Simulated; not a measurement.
# Y-Sc mixtures: scan of ordered alloys across composition from a Python script

The task is a scan of ordered alloys across composition, for Y-Sc mixtures.

Computed with the Python package of the program. Level of theory: DFT r2SCAN, plane waves, PAW.

## Step 1: The system

Y Fm-3m: Symmetry: Fm-3m, No. 225, cubic system. The conventional cell has a = 5.090 Å, b = 5.090 Å, c = 5.090 Å, α = 90.00°, β = 90.00°, γ = 90.00°. Y (site symmetry m-3m) has 12 Y at 3.60 Å as nearest neighbours.

Y3Sc Pm-3m: Symmetry: Pm-3m, No. 221, cubic system. Conventional cell: a = 4.978 Å, b = 4.978 Å, c = 4.978 Å, α = 90.00°, β = 90.00°, γ = 90.00°. Sc (site symmetry m-3m) is surrounded by 12 Y at 3.52 Å. Y (site symmetry 4/mmm) is surrounded by 4 Sc at 3.52 Å and 8 Y at 3.52 Å.

YSc P4/mmm: Symmetry: P4/mmm, No. 123, tetragonal system. Conventional cell: a = 3.440 Å, b = 3.440 Å, c = 4.865 Å, α = 90.00°, β = 90.00°, γ = 90.00°. Around Sc (site symmetry 4/mmm) lie 4 Sc at 3.44 Å and 8 Y at 3.44 Å. Around Y (site symmetry 4/mmm) lie 8 Sc at 3.44 Å and 4 Y at 3.44 Å.

YSc3 Pm-3m: Symmetry: Pm-3m, No. 221, cubic system. Conventional cell: a = 4.752 Å, b = 4.752 Å, c = 4.752 Å, α = 90.00°, β = 90.00°, γ = 90.00°. Sc (site symmetry 4/mmm) is surrounded by 8 Sc at 3.36 Å and 4 Y at 3.36 Å. Around Y (site symmetry m-3m) lie 12 Sc at 3.36 Å.

Sc Fm-3m: It takes space group Fm-3m (No. 225, cubic). Conventional cell: a = 4.640 Å, b = 4.640 Å, c = 4.640 Å, α = 90.00°, β = 90.00°, γ = 90.00°. Around Sc (site symmetry m-3m) lie 12 Sc at 3.28 Å.

No structure file is read: the coordinates are typed or built in the script.

## Step 2: The script

File alloy_y.py:

```python
"""Mixing of Y and Sc on the fcc lattice, after relaxing atoms and volume at fixed cell shape."""

from collections import Counter
import warnings

import dft
import numpy as np

XC = "r2scan"
CUTOFF = 620
K_SPACING = 0.3
OCCUPATIONS = "cold"
WIDTH_EV = 0.1


def fcc(a_site, a):
    return (
        dft.Lattice.fcc(a)
        .space_group(225)
        .atom(a_site, (0, 0, 0))
        .primitive()
    )

A_FIRST, A_LAST = 5.09, 4.64


def solve(name, crystal):
    calc = (
        crystal.calculation()
        .functional(XC)
        .basis(CUTOFF)
        .kpoints(spacing=K_SPACING)
        .occupations(OCCUPATIONS, width=WIDTH_EV)
        .band_table()
    )
    calc = calc.relax(force_tolerance=0.03, max_steps=60, fix_cell=["shape"])
    return calc.run(threads=1)


def volume_per_atom(outcome):
    return abs(np.linalg.det(outcome.lattice.cell_ang)) / len(outcome.lattice.sites)


def counts(outcome):
    return Counter(site.symbol for site in outcome.lattice.sites)


def main() -> None:
    warnings.simplefilter("ignore", dft.DeckWarning)

    # ordered cells: the first k mixed sites take the second element
    phases = {}
    for k in range(4 + 1):
        a = A_FIRST + (A_LAST - A_FIRST) * k / 4
        cell = fcc("Y", a).conventional().resolved()
        sites = [site.position for site in cell.sites if site.symbol == "Y"]
        for position in sites[:k]:
            cell = cell.substitution("Sc", at=position, replaces="Y")
        phases[f"Y{4 - k}Sc{k}"] = cell.resolved()

    done = {name: solve(name, crystal) for name, crystal in phases.items()}

    # x is the share of the second element on the mixed sites; both end members stand on this same lattice
    x = {name: counts(o)["Sc"] / (counts(o)["Y"] + counts(o)["Sc"]) for name, o in done.items()}
    first, last = min(x, key=x.get), max(x, key=x.get)
    energy = {name: o.report["energy_sigma0_ev"] / len(o.lattice.sites) for name, o in done.items()}
    volume = {name: volume_per_atom(o) for name, o in done.items()}
    rows = []
    for name in sorted(done, key=x.get):
        line = lambda table: (1 - x[name]) * table[first] + x[name] * table[last]
        rows.append((name, x[name], 1000 * (energy[name] - line(energy)), volume[name], 100 * (volume[name] / line(volume) - 1)))
    print("      cell       x(Sc)  E_mix (meV/atom)  V (A^3/atom)  excess V (%)")
    for row in rows:
        print(f"{str(row[0]):>10}  {row[1]:10.3f}  {row[2]:+16.1f}  {row[3]:12.3f}  {row[4]:+12.2f}")
    # a fit of these few cells to Omega x(1 - x); small periodic cells, not a random solution
    shape = np.array([row[1] * (1 - row[1]) for row in rows])
    print("Omega =", round(float(shape @ [row[2] for row in rows] / (shape @ shape)), 1), "meV/atom")


if __name__ == "__main__":
    main()
```

## Step 3: The input behind the calls

The engine receives this input (first run):

```yaml
crystal:
  lattice:
    - [5.09, 0.0, 0.0]
    - [3.116726103830014e-16, 5.09, 0.0]
    - [3.116726103830014e-16, 3.116726103830014e-16, 5.09]
  atoms:
    - { symbol: "Y", position: [0.0, 0.0, 0.0] }
    - { symbol: "Y", position: [0.0, 0.5, 0.5] }
    - { symbol: "Y", position: [0.5, 0.0, 0.5] }
    - { symbol: "Y", position: [0.5, 0.5, 0.0] }
basis:
  ecutwfc: 620.0
kpoints:
  mp_grid:
    kspacing: 0.3
hamiltonian:
  xc: r2scan
scf:
  occupations:
    method: cold
    width: 0.1
relax:
  f_tol: 0.03
  max_steps: 60
  cell:
    fix: [shape]
output:
  eigenvalues: true
```

## Step 4: Running it

Command:

```bash
$ python alloy_y.py
```

Output:

```text
      cell       x(Sc)  E_mix (meV/atom)  V (A^3/atom)  excess V (%)
     Y4Sc0       0.000              +0.0        33.159         +0.00
     Y3Sc1       0.250             +19.1        31.037         -0.50
     Y2Sc2       0.500             +29.4        29.128         -0.34
     Y1Sc3       0.750             +23.4        27.069         -0.70
     Y0Sc4       1.000              +0.0        25.293         +0.00
Omega = 115.3 meV/atom
```

Run time: 1.8 min. Hardware: 1 thread of Arm Neoverse V2, shared host; peak memory 0.9 GiB.

Lines on the test bed's own set-up are left out of the output.

## Step 5: Run by run

From the records of these 5 runs:

| run | system | space group at the end | energy (eV/atom) | from the elements (meV/atom) | final volume (Å³/atom) | pressure (GPa) | SCF cycles in all | CPU time (s) |
| --- | --- | --- | --- | --- | --- | --- | --- | --- |
| 1 | Y (4 atoms) | Fm-3m | -3859.6489 | 0.0 | 33.16 | 0.00 | 14 | 19 |
| 2 | Y3Sc (4 atoms) | Pm-3m | -3429.8458 | 19.1 | 31.04 | -0.02 | 18 | 21 |
| 3 | YSc (4 atoms) | P4/mmm | -3000.0515 | 29.4 | 29.13 | -0.04 | 19 | 28 |
| 4 | YSc3 (4 atoms) | Pm-3m | -2570.2735 | 23.4 | 27.07 | 0.00 | 20 | 21 |
| 5 | Sc (4 atoms) | Fm-3m | -2140.5129 | 0.0 | 25.29 | 0.00 | 21 | 19 |

Energies are extrapolated to zero smearing width, as in the script. Totals carry meaning only in balanced differences at one level of theory.

## Step 6: How the relaxation of run 3 went

The steps of the relaxation:

```csv
step,energy from step 1 (eV/cell),largest force component (eV/Å),pressure (GPa),volume (Å³)
1,0.0000,0.0000,0.45,115.15
2,-0.0016,0.0000,-0.04,116.51
3,-0.0018,0.0000,-0.04,116.51
```

Step 1 is the start. Step 3 repeats the geometry before it on a plane-wave basis chosen anew for that cell, so its energy need not be comparable with the rows above.

|  | before | after | change |
| --- | --- | --- | --- |
| a (Å) | 4.865 | 4.884 | +0.4 % |
| b (Å) | 4.865 | 4.884 | +0.4 % |
| c (Å) | 4.865 | 4.884 | +0.4 % |
| volume (Å³/atom) | 28.79 | 29.13 | +1.2 % |
| shortest distance (Å) | 3.440 | 3.454 | +0.4 % |
| space group (0.01 Å) | P4/mmm | P4/mmm | same |

Forces and stress were held to the start's 32 operations: a distortion of lower symmetry was not tested.

## Step 7: The relaxation of run 5, step by step

Relaxation path:

| step | E - E(step 1) (eV/cell) | largest force component (eV/Å) | pressure (GPa) | volume (Å³) |
| --- | --- | --- | --- | --- |
| 1 | 0.0000 | 0.0000 | 0.71 | 99.90 |
| 2 | -0.0021 | 0.0000 | -0.28 | 101.68 |
| 3 | -0.0026 | 0.0000 | 0.00 | 101.17 |
| 4 | -0.0028 | 0.0000 | 0.00 | 101.17 |

Step 1 is the start. Step 4 repeats the geometry before it on a plane-wave basis chosen anew for that cell, so its energy need not be comparable with the rows above.

|  | before | after | change |
| --- | --- | --- | --- |
| a (Å) | 4.640 | 4.660 | +0.4 % |
| b (Å) | 4.640 | 4.660 | +0.4 % |
| c (Å) | 4.640 | 4.660 | +0.4 % |
| volume (Å³/atom) | 24.97 | 25.29 | +1.3 % |
| shortest distance (Å) | 3.281 | 3.295 | +0.4 % |
| space group (0.01 Å) | Fm-3m | Fm-3m | same |

Forces and stress were held to the start's 192 operations: a distortion of lower symmetry was not tested.

## Step 8: Summary of results

| quantity | value |
| --- | --- |
| runs compared | 5 |
| energy of Y3Sc (run 2) from the elements | 19 meV/atom |
| energy of YSc (run 3) from the elements | 29 meV/atom |
| energy of YSc3 (run 4) from the elements | 23 meV/atom |

In words: Mixing energies: +23 meV an atom at x(Y) = 0.25 (volume -0.7 % off the straight line), +29 meV an atom at x(Y) = 0.50 (volume -0.3 % off the straight line) and +19 meV an atom at x(Y) = 0.75 (volume -0.5 % off the straight line). Values this small can change sign on a finer mesh. In run 3, over 1 move the cell grew by 1.2 % in volume, and the space group stayed P4/mmm. In run 5, over 2 moves the cell grew by 1.3 % in volume, and the space group stayed Fm-3m. Caveats:
- For the metals among these cells the mesh is coarse, so their volumes and pressures are rough.
- Atoms and volume are relaxed with the cell's shape held, which in cells of lower than cubic symmetry can hide stresses and shift volumes.
- These are small ordered cells, with both end members on the same lattice, which need not be their own; they aren't random solutions. Differences under about 40 meV an atom lie within the error of mesh and functional.
- The cells are prototypes set up for this calculation and needn't exist.
